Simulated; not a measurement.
# GaP (oS24): the structure under pressure, part 2 of 3

Aim: for GaP (oS24), follow the structure under pressure.

DFT PBE, scalar-relativistic, plane waves, PAW. Earlier steps stand in the parts before.

### 3 Cell and atoms relaxed at 18 GPa

It takes the final geometry of step 2.

input.yaml

```yaml
crystal:
  lattice:
    - [2.3910349868, -2.5226681191, 0.0]
    - [2.3910349868, 2.5226681191, 0.0]
    - [0.0, 0.0, 13.8783823146]
  atoms:
    - { symbol: Ga, position: [0.9040851266, 0.0959148734, 0.5910386581] }
    - { symbol: Ga, position: [0.0959148734, 0.9040851266, 0.4089613419] }
    - { symbol: Ga, position: [0.0959148734, 0.9040851266, 0.0910386581] }
    - { symbol: Ga, position: [0.9040851266, 0.0959148734, 0.9089613419] }
    - { symbol: Ga, position: [0.4259341323, 0.5740658677, 0.25] }
    - { symbol: Ga, position: [0.5740658677, 0.4259341323, 0.75] }
    - { symbol: P, position: [0.5991138526, 0.4008861474, 0.0710430452] }
    - { symbol: P, position: [0.4008861474, 0.5991138526, 0.9289569548] }
    - { symbol: P, position: [0.4008861474, 0.5991138526, 0.5710430452] }
    - { symbol: P, position: [0.5991138526, 0.4008861474, 0.4289569548] }
    - { symbol: P, position: [0.9043456176, 0.0956543824, 0.25] }
    - { symbol: P, position: [0.0956543824, 0.9043456176, 0.75] }
scf:
  occupations: { method: gaussian, width: 0.1 }
output:
  forces: true
  stress: true
  eigenvalues: true
hamiltonian:
  xc: pbe
basis:
  ecutwfc: 500
kpoints:
  mp_grid: { grid: [12, 12, 4] }
relax:
  f_tol: 0.005
  max_steps: 60
  cell: { stress_tol: 0.05, p_target: 18 }
```

On the command line:

```console
$ dft run input.yaml --threads 4 --pin off --max-ram 10240MiB --backend cpu --events-out ev --progress --plain --runs-dir out
```

The program printed:

```text
Warning: RAYON_NUM_THREADS=4 ignored (pool sized by the plan → 4); use --threads N
Engine: dft, x86_64-unknown-linux-gnu
Pseudopotentials: kind: paw
Pseudopotential: Ga, paw, valence charge 13, recommended cutoff 420 eV (normal), Ga.paw
Pseudopotential: P, paw, valence charge 5, recommended cutoff 420 eV (normal), P.paw
Functional definition: PBE
  parameter kappa = 0.804
  parameter beta = 0.06672455060314922
  exchange = pbe_x(kappa = kappa, mu = beta*pi^2/3)
  correlation = pbe_c(beta = beta)
Crystal: 12 atoms, lattice volume = 167.423 Å³
Basis set: ecut = 500 eV, 4295 PW (Γ), exchange–correlation on 54×54×216 points (8 copies of the dense FFT grid, shifted against one another)
Bands: 66, of which v1, the nominal top of the filled ones, is band 54 counted from 1 (53 counted from 0)
Symmetry: 8 space group operations
Space group: Cmcm (ITA 63), of the structure as read, at distance tolerance 5.5e-5 Å
k-points: 129 of 576
Non-local potential: Ga, projectors of the file, l = 0: 2, l = 1: 2, l = 2: 3, l = 3: 1
Non-local potential: P, projectors of the file, l = 0: 2, l = 1: 2, l = 2: 2
PAW form: soft (Blöchl's): semilocal exchange-correlation on the pseudo side does not see the compensation charge
PAW one-centre angular grid: Ga, 590 points (default); XC on 64 Gauss nodes
PAW one-centre angular grid: P, 110 points (default); XC on 64 Gauss nodes
Initial density: superposition of atomic densities (neutral atoms: chi_scale 0, normalization atom), corrected by the library's trained network
Initial wavefunctions: pseudopotential atomic-orbital guess
Functional: x = pbe(κ = 0.804, μ = 0.2195149727645171), c = pbe(β = 0.06672455060314922)
SCF iter   1: F=—  HF=-27230.077075 eV  |F-HF|=—  |Δ(HF+E_count)|=         —  Δρ=2.50e-3  dr2=7.89e-3  ethr=1.77e-3  ⟨swp⟩=7.8  Hψ=35114  notcnv=0  defer=56
preconditioner: auto → Kerker (q_TF=auto, 2.536 Å⁻¹)  [metal: Δε(μ)=0.006 eV  Ē_g=14.175 eV  σ=0.100 eV  W_gap=0.04  n_scr=44 (ndim 8)  ℏωp=29.8 eV  f_vac=0.000  D(μ)=3.08/eV (n_scr^D=12)]
SCF iter   2: F=—  HF=-27230.076107 eV  |F-HF|=—  |Δ(HF+E_count)|=   9.67e-4  Δρ=1.59e-3  dr2=3.41e-3  ethr=7.30e-6  ⟨swp⟩=2.2  Hψ=14465  notcnv=0  defer=76
SCF iter   3: F=—  HF=-27230.075507 eV  |F-HF|=—  |Δ(HF+E_count)|=   6.00e-4  Δρ=3.23e-4  dr2=1.54e-4  ethr=3.16e-6  ⟨swp⟩=2.0  Hψ=11373  notcnv=0  defer=76
SCF iter   4: F=—  HF=-27230.075483 eV  |F-HF|=—  |Δ(HF+E_count)|=   2.43e-5  Δρ=1.16e-4  dr2=3.20e-5  ethr=1.42e-7  ⟨swp⟩=2.0  Hψ=14132  notcnv=0  defer=76
SCF iter   5: F=—  HF=-27230.075403 eV  |F-HF|=—  |Δ(HF+E_count)|=   8.06e-5  Δρ=1.02e-4  dr2=1.55e-5  ethr=2.96e-8  ⟨swp⟩=2.3  Hψ=13636  notcnv=0  defer=76
SCF iter   6: F=—  HF=-27230.075398 eV  |F-HF|=—  |Δ(HF+E_count)|=   4.43e-6  Δρ=1.19e-5  dr2=2.49e-7  ethr=1.43e-8  ⟨swp⟩=2.0  Hψ=14892  notcnv=0  defer=76
SCF iter   7: F=-27230.075398 eV  HF=-27230.075398 eV  |F-HF|=1.17e-8  |Δ(HF+E_count)|=   3.34e-8  Δρ=3.54e-6  dr2=2.59e-8  ethr=9.26e-11  ⟨swp⟩=9.6  Hψ=38185  notcnv=0
SCF 1 converged in 7 iterations: F = -27230.075398 eV  dr2 = 2.59e-8
relax step   1: F+E_penalty+E_count = -27230.07539812 eV  Δ(F+E_penalty+E_count) = +0.000e0 eV  max|allowed force component| = 4.861e-3 eV/Å  Δτ_max = 0.0000 Å  P = +24.016 GPa  Ω = 167.423 Å³  (7 SCF iters, dr2 threshold 1.00e-7 eV, accepted)
Crystal: 12 atoms, lattice volume = 173.740 Å³
Basis set: ecut = 500 eV, 4431 PW (Γ), exchange–correlation on 54×54×216 points (8 copies of the dense FFT grid, shifted against one another)
Initial density: handed on by an earlier stage of this run
Initial wavefunctions: those handed on with the density
iter 1 solved again at ethr=4.28e-6 eV; its pass at ethr=3.10e-3 eV (dr2=4.62e-3 eV) is discarded
SCF iter   1: F=—  HF=-27230.905894 eV  |F-HF|=—  |Δ(HF+E_count)|=         —  Δρ=2.24e-3  dr2=4.90e-3  ethr=4.28e-6  ⟨swp⟩=2.1  Hψ=46806  notcnv=0
preconditioner: auto → Kerker (q_TF=auto, 2.520 Å⁻¹)  [metal: Δε(μ)=0.003 eV  Ē_g=14.037 eV  σ=0.100 eV  W_gap=0.02  n_scr=44 (ndim 8)  ℏωp=29.3 eV  f_vac=0.000  D(μ)=3.22/eV (n_scr^D=12)]
SCF iter   2: F=—  HF=-27230.905396 eV  |F-HF|=—  |Δ(HF+E_count)|=   4.98e-4  Δρ=1.31e-3  dr2=1.72e-3  ethr=4.28e-6  ⟨swp⟩=1.0  Hψ=8514  notcnv=0
SCF iter   3: F=—  HF=-27230.905388 eV  |F-HF|=—  |Δ(HF+E_count)|=   8.52e-6  Δρ=2.17e-4  dr2=5.63e-5  ethr=1.59e-6  ⟨swp⟩=2.3  Hψ=14460  notcnv=0
SCF iter   4: F=—  HF=-27230.905278 eV  |F-HF|=—  |Δ(HF+E_count)|=   1.09e-4  Δρ=1.32e-4  dr2=1.97e-5  ethr=5.21e-8  ⟨swp⟩=2.0  Hψ=15509  notcnv=0
SCF iter   5: F=-27230.905279 eV  HF=-27230.905279 eV  |F-HF|=2.43e-7  |Δ(HF+E_count)|=   5.51e-7  Δρ=2.52e-5  dr2=1.04e-6  ethr=1.11e-9  ⟨swp⟩=5.3  Hψ=44359  notcnv=0
SCF 2 converged in 5 iterations: F = -27230.905279 eV  dr2 = 1.04e-6
relax step   2: F+E_penalty+E_count = -27230.90527866 eV  Δ(F+E_penalty+E_count) = -8.299e-1 eV  max|allowed force component| = 5.369e-2 eV/Å  Δτ_max = 0.0266 Å  P = +18.190 GPa  Ω = 173.740 Å³  energy of the carried Pulay correction = -8.622e-4 eV  (5 SCF iters, dr2 threshold 1.20e-6 eV, accepted)
Crystal: 12 atoms, lattice volume = 174.178 Å³
Basis set: ecut = 500 eV, 4447 PW (Γ), exchange–correlation on 54×54×216 points (8 copies of the dense FFT grid, shifted against one another)
iter 1 solved again at ethr=1.80e-7 eV; its pass at ethr=3.10e-3 eV (dr2=1.95e-4 eV) is discarded
SCF iter   1: F=—  HF=-27230.957024 eV  |F-HF|=—  |Δ(HF+E_count)|=         —  Δρ=5.55e-4  dr2=2.08e-4  ethr=1.80e-7  ⟨swp⟩=3.0  Hψ=38713  notcnv=0
preconditioner: auto → Kerker (q_TF=auto, 2.519 Å⁻¹)  [metal: Δε(μ)=0.004 eV  Ē_g=14.011 eV  σ=0.100 eV  W_gap=0.02  n_scr=44 (ndim 8)  ℏωp=29.2 eV  f_vac=0.000  D(μ)=3.36/eV (n_scr^D=20)]
SCF iter   2: F=—  HF=-27230.957016 eV  |F-HF|=—  |Δ(HF+E_count)|=   8.50e-6  Δρ=3.17e-4  dr2=7.90e-5  ethr=1.80e-7  ⟨swp⟩=1.1  Hψ=8522  notcnv=0
SCF iter   3: F=—  HF=-27230.957018 eV  |F-HF|=—  |Δ(HF+E_count)|=   1.76e-6  Δρ=4.13e-5  dr2=2.05e-6  ethr=7.31e-8  ⟨swp⟩=2.1  Hψ=15523  notcnv=0
SCF iter   4: F=—  HF=-27230.957017 eV  |F-HF|=—  |Δ(HF+E_count)|=   3.01e-7  Δρ=2.13e-5  dr2=4.97e-7  ethr=4.22e-10  ⟨swp⟩=8.2  Hψ=45452  notcnv=0
SCF iter   5: F=-27230.957017 eV  HF=-27230.957017 eV  |F-HF|=7.17e-9  |Δ(HF+E_count)|=   3.97e-7  Δρ=3.97e-6  dr2=2.62e-8  ethr=4.22e-10  ⟨swp⟩=5.1  Hψ=34090  notcnv=0
SCF 3 converged in 5 iterations: F = -27230.957017 eV  dr2 = 2.62e-8
relax step   3: F+E_penalty+E_count = -27230.95701686 eV  Δ(F+E_penalty+E_count) = -5.174e-2 eV  max|allowed force component| = 4.692e-2 eV/Å  Δτ_max = 0.0063 Å  P = +17.929 GPa  Ω = 174.178 Å³  energy of the carried Pulay correction = -9.206e-4 eV  (5 SCF iters, dr2 threshold 4.56e-7 eV, accepted)
[... from here on, the SCF cycles and remarks between the steps are left out ...]
relax step   4: F+E_penalty+E_count = -27230.99239124 eV  Δ(F+E_penalty+E_count) = -3.537e-2 eV  max|allowed force component| = 3.275e-2 eV/Å  Δτ_max = 0.0486 Å  P = +18.357 GPa  Ω = 174.423 Å³  energy of the carried Pulay correction = -9.518e-4 eV  (6 SCF iters, dr2 threshold 2.46e-7 eV, accepted)
relax step   5: F+E_penalty+E_count = -27231.15297938 eV  Δ(F+E_penalty+E_count) = -1.606e-1 eV  max|allowed force component| = 4.656e-2 eV/Å  Δτ_max = 0.0579 Å  P = +17.985 GPa  Ω = 175.867 Å³  energy of the carried Pulay correction = -1.141e-3 eV  (6 SCF iters, dr2 threshold 1.20e-6 eV, rejected (line search))
relax step   6: F+E_penalty+E_count = -27231.07382841 eV  Δ(F+E_penalty+E_count) = -8.144e-2 eV  max|allowed force component| = 2.038e-2 eV/Å  Δτ_max = 0.0282 Å  P = +18.014 GPa  Ω = 175.106 Å³  energy of the carried Pulay correction = -1.043e-3 eV  (10 SCF iters, accepted)
relax step   7: F+E_penalty+E_count = -27231.15864646 eV  Δ(F+E_penalty+E_count) = -8.482e-2 eV  max|allowed force component| = 4.214e-2 eV/Å  Δτ_max = 0.0524 Å  P = +17.829 GPa  Ω = 175.879 Å³  energy of the carried Pulay correction = -1.146e-3 eV  (7 SCF iters, dr2 threshold 1.98e-7 eV, rejected (line search))
relax step   8: F+E_penalty+E_count = -27231.10393067 eV  Δ(F+E_penalty+E_count) = -3.010e-2 eV  max|allowed force component| = 5.279e-3 eV/Å  Δτ_max = 0.0262 Å  P = +17.997 GPa  Ω = 175.358 Å³  energy of the carried Pulay correction = -1.077e-3 eV  (10 SCF iters, accepted)
relax step   9: F+E_penalty+E_count = -27231.10753412 eV  Δ(F+E_penalty+E_count) = -3.603e-3 eV  max|allowed force component| = 9.002e-3 eV/Å  Δτ_max = 0.0119 Å  P = +18.003 GPa  Ω = 175.390 Å³  energy of the carried Pulay correction = -1.081e-3 eV  (7 SCF iters, dr2 threshold 1.74e-9 eV, accepted)
relax step  10: F+E_penalty+E_count = -27231.11020724 eV  Δ(F+E_penalty+E_count) = -2.673e-3 eV  max|allowed force component| = 2.613e-3 eV/Å  Δτ_max = 0.0026 Å  P = +18.011 GPa  Ω = 175.413 Å³  energy of the carried Pulay correction = -1.084e-3 eV  (6 SCF iters, dr2 threshold 5.06e-9 eV, accepted)
Initial wavefunctions: pseudopotential atomic-orbital guess (no wavefunctions were taken with the density)
iter 1 solved again at ethr=5.01e-7 eV; its pass at ethr=3.10e-3 eV (dr2=5.41e-4 eV) is discarded
SCF iter   1: F=—  HF=-27231.111256 eV  |F-HF|=—  |Δ(HF+E_count)|=         —  Δρ=1.91e-4  dr2=2.36e-6  ethr=5.01e-7  ⟨swp⟩=3.0  Hψ=56275  notcnv=0
preconditioner: auto → Kerker (q_TF=auto, 2.516 Å⁻¹)  [metal: Δε(μ)=0.026 eV  Ē_g=13.990 eV  σ=0.100 eV  W_gap=0.15  n_scr=48 (ndim 8)  ℏωp=29.1 eV  f_vac=0.000  D(μ)=3.09/eV (n_scr^D=8)]
SCF iter   2: F=—  HF=-27231.111416 eV  |F-HF|=—  |Δ(HF+E_count)|=   1.60e-4  Δρ=1.03e-4  dr2=1.66e-6  ethr=2.19e-9  ⟨swp⟩=2.0  Hψ=15397  notcnv=0
SCF iter   3: F=—  HF=-27231.111490 eV  |F-HF|=—  |Δ(HF+E_count)|=   7.43e-5  Δρ=2.01e-5  dr2=3.52e-8  ethr=1.53e-9  ⟨swp⟩=2.0  Hψ=14661  notcnv=0
SCF iter   4: F=—  HF=-27231.111493 eV  |F-HF|=—  |Δ(HF+E_count)|=   2.83e-6  Δρ=5.30e-6  dr2=7.51e-9  ethr=3.26e-11  ⟨swp⟩=2.0  Hψ=15533  notcnv=0
SCF iter   5: F=—  HF=-27231.111493 eV  |F-HF|=—  |Δ(HF+E_count)|=   2.13e-7  Δρ=7.48e-7  dr2=2.04e-10  ethr=6.95e-12  ⟨swp⟩=2.0  Hψ=15520  notcnv=0
SCF iter   6: F=-27231.111493 eV  HF=-27231.111493 eV  |F-HF|=3.64e-12  |Δ(HF+E_count)|=   3.08e-9  Δρ=9.05e-8  dr2=1.29e-11  ethr=1.00e-12  ⟨swp⟩=5.8  Hψ=34604  notcnv=0
SCF 11 converged in 6 iterations: F = -27231.111493 eV  dr2 = 1.29e-11
relax step  11: F+E_penalty+E_count = -27231.11149300 eV  Δ(F+E_penalty+E_count) = -1.286e-3 eV  max|allowed force component| = 2.608e-3 eV/Å  Δτ_max = 0.0000 Å  P = +18.017 GPa  Ω = 175.413 Å³  stress off target by 4.05e-2 GPa  SCF on the basis re-selected at this cell (its energy is not comparable with the rows above)  (6 SCF iters)
basis re-selected at this cell: Δ(F+E_penalty+E_count) = -1.286e-3 eV, ΔP = +0.006 GPa vs the last step (what re-selecting the basis moved, of the pressure what is left beyond the Pulay correction that the steps carried, after the strain that the cell walked since its last selection, with what the two solves' SCF thresholds leave and, on support functions, any second-order correction that the steps lacked; it is no measure of the basis error at this ecutwfc). This SCF's stress stands 4.05e-2 GPa from its target on what of the cell is left free (relax.cell.stress_tol is 5.00e-2 GPa) and its largest allowed force component is 2.61e-3 eV/Å (relax.f_tol is 5.00e-3 eV/Å): within both
SCF converged after 6 iterations
Free energy (F): -27231.111493 eV
Harris-Foulkes:  -27231.111493 eV  (|F-HF|=3.64e-12)
Internal energy: -27231.096036 eV  (E = F + TS)
E sigma→0 (E₀):  -27231.103765 eV
Entropy (-TS):   -0.015457 eV (-1.288 meV/atom)
Fermi energy:    12.434999 eV
--- Per-component energies (eV) ---
  E_band       = 115.028513
  E_kinetic    = 1142.753651
  E_local      = -11216.515176  (includes V_loc(G=0)·N_el)
  E_nonlocal   = 2751.359858
  E_hartree    = 5336.235011
  E_xc         = -799.038794
  E_vxc        = -733.270187  (∫ρ·V_xc dr)
  E_paw        = -15343.040749  (= ΣΔE_a)
  E_vpaw       = -2501.769042  (= ΣTr[D̂ρ^β])
  E_aug_tail   = -0.000247  (compensation charges beyond the density's cutoff)
  E_ewald      = -9102.849591
  E_smearing   = -0.015457  (= −TS)
  E_closure    = -0.000000  (closes the sum)
  Σ components = -27231.111493   (vs F -27231.111493, Δ=0.00e0)
--- Forces (eV/Å), atoms counted from 1 ---
  atom   1  Ga     0.00000000    -0.00013956     0.00100569
  atom   2  Ga     0.00000000     0.00013956    -0.00100569
  atom   3  Ga     0.00000000     0.00013956     0.00100569
  atom   4  Ga     0.00000000    -0.00013956    -0.00100569
  atom   5  Ga     0.00000000    -0.00260833    -0.00000000
  atom   6  Ga     0.00000000     0.00260833     0.00000000
  atom   7  P     -0.00000000    -0.00229057     0.00093380
  atom   8  P     -0.00000000     0.00229057    -0.00093380
  atom   9  P     -0.00000000     0.00229057     0.00093380
  atom  10  P     -0.00000000    -0.00229057    -0.00093380
  atom  11  P      0.00000000     0.00165891     0.00000000
  atom  12  P      0.00000000    -0.00165891    -0.00000000
  max |Σ_I F_I| component: 1.21e-17 eV/Å
--- Stress (GPa, compression-positive) ---
       18.005365       0.000000      -0.000000
        0.000000      18.004964       0.000000
       -0.000000       0.000000      18.040528
  P = ⅓ Tr σ = 18.0170 GPa (180.170 kbar)
--- Band table (eV; the first three rows and the last of 129) ---
  k-point 0: bands = ["-3.2888", "-3.2515", "-3.2404", "-3.1545", "-3.0887", "-2.9878", "-2.9820", "-2.9733", "-2.9645", "-2.9642", "-2.9608", "-2.9435", "-2.9345", "-2.9302", "-2.9277", "-2.9261", "-2.9224", "-2.9182", "-2.9166", "-2.9157", "-2.9038", "-2.8902", "-2.8724", "-2.8546", "-2.8493", "-2.8393", "-2.8310", "-2.8288", "-2.8276", "-2.8168", "-2.7980", "-2.4942", "-1.8944", "-0.4099", "0.3202", "2.5432", "4.4610", "7.5777", "8.0311", "8.2859", "8.2904", "8.6683", "8.7209", "8.7421", "9.0036", "9.0747", "9.2196", "9.3376", "10.0891", "10.3439", "10.6681", "10.9779", "11.0153", "11.5328", "11.8594", "11.9993", "13.0807", "13.9376", "15.1732", "15.2665", "15.4390", "15.8724", "16.1591", "16.4540", "16.5421", "17.2279"]
  k-point 1: bands = ["-3.2851", "-3.2634", "-3.2244", "-3.1728", "-3.0600", "-2.9832", "-2.9812", "-2.9800", "-2.9720", "-2.9678", "-2.9636", "-2.9529", "-2.9321", "-2.9301", "-2.9267", "-2.9181", "-2.9177", "-2.9172", "-2.9137", "-2.9128", "-2.8944", "-2.8812", "-2.8785", "-2.8570", "-2.8435", "-2.8380", "-2.8323", "-2.8272", "-2.8209", "-2.8185", "-2.8006", "-2.6092", "-1.6925", "-0.7705", "0.7513", "2.1627", "4.8994", "6.7684", "8.2877", "8.3200", "8.5177", "8.5850", "8.6981", "8.9124", "8.9363", "9.2231", "9.3972", "9.4666", "9.9433", "10.4463", "10.6426", "10.6438", "10.9340", "11.0563", "11.9798", "12.6239", "12.9402", "14.3692", "14.7843", "15.2522", "15.3358", "15.7561", "15.8256", "16.3341", "16.8222", "16.8647"]
  k-point 2: bands = ["-3.2759", "-3.2759", "-3.2001", "-3.2001", "-3.0154", "-3.0154", "-2.9744", "-2.9744", "-2.9694", "-2.9694", "-2.9685", "-2.9685", "-2.9304", "-2.9304", "-2.9224", "-2.9224", "-2.9177", "-2.9177", "-2.8995", "-2.8995", "-2.8971", "-2.8971", "-2.8579", "-2.8579", "-2.8363", "-2.8363", "-2.8229", "-2.8229", "-2.8106", "-2.8106", "-2.7676", "-2.7676", "-1.2734", "-1.2734", "1.4563", "1.4563", "5.7777", "5.7777", "8.3965", "8.3965", "8.4290", "8.4290", "8.7844", "8.7844", "9.3085", "9.3085", "9.7017", "9.7017", "10.0331", "10.0331", "10.5690", "10.5690", "10.7207", "10.7207", "12.4190", "12.4190", "13.7081", "13.7081", "15.3003", "15.3003", "15.4786", "15.4786", "15.5245", "15.5245", "17.3687", "17.3687"]
  k-point 128: bands = ["-3.3310", "-3.3310", "-3.2451", "-3.2451", "-3.1623", "-3.1623", "-3.0681", "-3.0681", "-3.0163", "-3.0163", "-2.9989", "-2.9989", "-2.9347", "-2.9347", "-2.9115", "-2.9115", "-2.9093", "-2.9093", "-2.8583", "-2.8583", "-2.8247", "-2.8247", "-2.8180", "-2.8180", "-2.8052", "-2.8052", "-2.7972", "-2.7972", "-2.7741", "-2.7741", "0.6739", "0.6739", "2.1287", "2.1287", "3.2600", "3.2600", "4.9520", "4.9520", "4.9820", "4.9820", "5.4548", "5.4548", "5.6006", "5.6006", "6.3571", "6.3571", "6.9724", "6.9724", "7.7374", "7.7374", "8.1802", "8.1802", "8.5136", "8.5136", "10.5968", "10.5968", "11.9232", "11.9232", "13.5090", "13.5090", "15.4058", "15.4058", "15.9709", "15.9709", "17.4847", "17.4847"]
--- Relaxed structure (10 steps of the walk, 8 accepted, 1 SCFs on fresh bases) ---
  F+E_penalty+E_count = -27231.11149300 eV   max|allowed force component| = 2.608e-3 eV/Å   (the final SCF, on the basis selected at the relaxed cell)
  cell:  # Å, volume = 175.4133 Å³
    - [2.432598881857816, -2.5203231812321065, 0.0]
    - [2.432598881857816, 2.5203231812321065, 0.0]
    - [0.0, 0.0, 14.305588607936478]
  atoms:
    - { symbol: Ga, position: [0.9178636289198565, 0.08213637108014343, 0.5904741336575716] }
    - { symbol: Ga, position: [0.08213637108014343, 0.9178636289198565, 0.4095258663424282] }
    - { symbol: Ga, position: [0.08213637108014343, 0.9178636289198565, 0.09047413365757163] }
    - { symbol: Ga, position: [0.9178636289198565, 0.08213637108014343, 0.9095258663424282] }
    - { symbol: Ga, position: [0.4361446837492159, 0.5638553162507841, 0.25] }
    - { symbol: Ga, position: [0.5638553162507841, 0.4361446837492159, 0.7499999999999999] }
    - { symbol: P, position: [0.5830506283098383, 0.41694937169016166, 0.07148769029884415] }
    - { symbol: P, position: [0.41694937169016166, 0.5830506283098383, 0.9285123097011557] }
    - { symbol: P, position: [0.41694937169016166, 0.5830506283098383, 0.5714876902988442] }
    - { symbol: P, position: [0.5830506283098383, 0.41694937169016166, 0.4285123097011559] }
    - { symbol: P, position: [0.9245655604363596, 0.07543443956364043, 0.25] }
    - { symbol: P, position: [0.07543443956364043, 0.9245655604363596, 0.7499999999999999] }
```

Run time: 8.1 min. Hardware: 4 threads of Intel Xeon at 2.70GHz, shared host; peak memory 1.7 GiB.

Relaxation path:

```csv
step,energy from step 1 (eV/cell),largest force component (eV/Å),pressure (GPa),volume (Å³)
1,0.0000,0.0049,24.02,167.42
2,-0.8299,0.0537,18.19,173.74
3,-0.8816,0.0469,17.93,174.18
4,-0.9170,0.0328,18.36,174.42
5,-1.0776,0.0466,17.98,175.87
6,-0.9984,0.0204,18.01,175.11
7,-1.0832,0.0421,17.83,175.88
8,-1.0285,0.0053,18.00,175.36
9,-1.0321,0.0090,18.00,175.39
10,-1.0348,0.0026,18.01,175.41
11,-1.0361,0.0026,18.02,175.41
```

Step 1 is the start. Step 11 repeats the geometry before it on a plane-wave basis chosen anew for that cell, so its energy need not be comparable with the rows above. Steps 5, 7 were tried and not accepted.

Lengths and angles in the start's conventional setting:

«Before» is this run's own start.

|  | before | after | change |
| --- | --- | --- | --- |
| a (Å) | 4.782 | 4.865 | +1.7 % |
| b (Å) | 5.045 | 5.041 | -0.1 % |
| c (Å) | 13.878 | 14.306 | +3.1 % |
| volume (Å³/atom) | 13.95 | 14.62 | +4.8 % |
| shortest distance (Å) | 2.211 | 2.210 | 0.0 % |
| space group (0.01 Å) | Cmcm | Cmcm | same |

The run keeps the 8 symmetry operations of the start, so it could not have lowered the symmetry.

(Continued in part 3 of 3.)
